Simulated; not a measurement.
Write the native input for the program that does the following.

| Property | Result |
| --- | --- |
| Task | relaxation of cell and atoms |
| Functional | LDA |
| Potentials or basis | built-in PAW |
| Cutoff | 420 eV (not typed: the program's choice for these potentials) |
| k mesh | 8 × 8 × 8 |
| Occupations | fermi-dirac, width 0.05 eV |
| Spin | no spin polarisation |

HfGe:

```
Hf Ge
1.0
     3.50084    0.00000    0.00000
     0.00000    3.50084    0.00000
     0.00000    0.00000    3.50084
Hf Ge
1 1
Direct
  0.00000 0.00000 0.00000
  0.50000 0.50000 0.50000
```

The cell was built by a generator and needn't be a form met in nature.

One way to write it, as run:

input.yaml

```yaml
crystal:
  lattice:
    - [3.50083787, 0.0, 0.0]
    - [0.0, 3.50083787, 0.0]
    - [0.0, 0.0, 3.50083787]
  atoms:
    - { symbol: Hf, position: [0.0, 0.0, 0.0] }
    - { symbol: Ge, position: [0.5, 0.5, 0.5] }
hamiltonian:
  xc: lda
  pseudopotentials: { kind: paw }
kpoints:
  mp_grid: { grid: [8, 8, 8] }
scf:
  occupations: { method: fermi_dirac, width: 0.05 }
output:
  forces: true
  stress: true
  eigenvalues: true
  write_density: true
  write_potential: true
  elf: true
  volumetric_format: npy
relax:
  f_tol: 0.01
  max_steps: 40
  cell: { stress_tol: 0.05 }
```

Potentials or basis: built-in PAW.

Run with:

```bash
$ dft run input.yaml --threads 2 --pin off --max-ram 5632MiB --backend cpu --events-out ev --progress --plain --runs-dir out
```

It gave:

| Item | Value |
| --- | --- |
| Relaxed volume | 17.55 Å³/atom |
| Relaxed cell | a = 3.274 Å, b = 3.274 Å, c = 3.274 Å, α = 90.00°, β = 90.00°, γ = 90.00° |
| Space group after relaxing (to 0.05 Å) | Pm-3m (No. 221) |
| Energy gained by relaxing | 256.5 meV/atom |
| Ionic steps | 6 |
| Pressure after relaxing | 0.0 GPa |
| Band gap on the k mesh | none (metal or under the smearing width) |

Caveat: the volume moved by over 15 %; the plane-wave basis is chosen anew once the cell has moved, so the energies of steps on either side of that aren't comparable; the PAW data sets come from PBE, with cores solved anew for the run's functional, which leaves a small shift of forces and pressure.

It took 8.7 s on 2 threads of Arm Neoverse V1, on a shared host, peak memory 0.35 GiB.
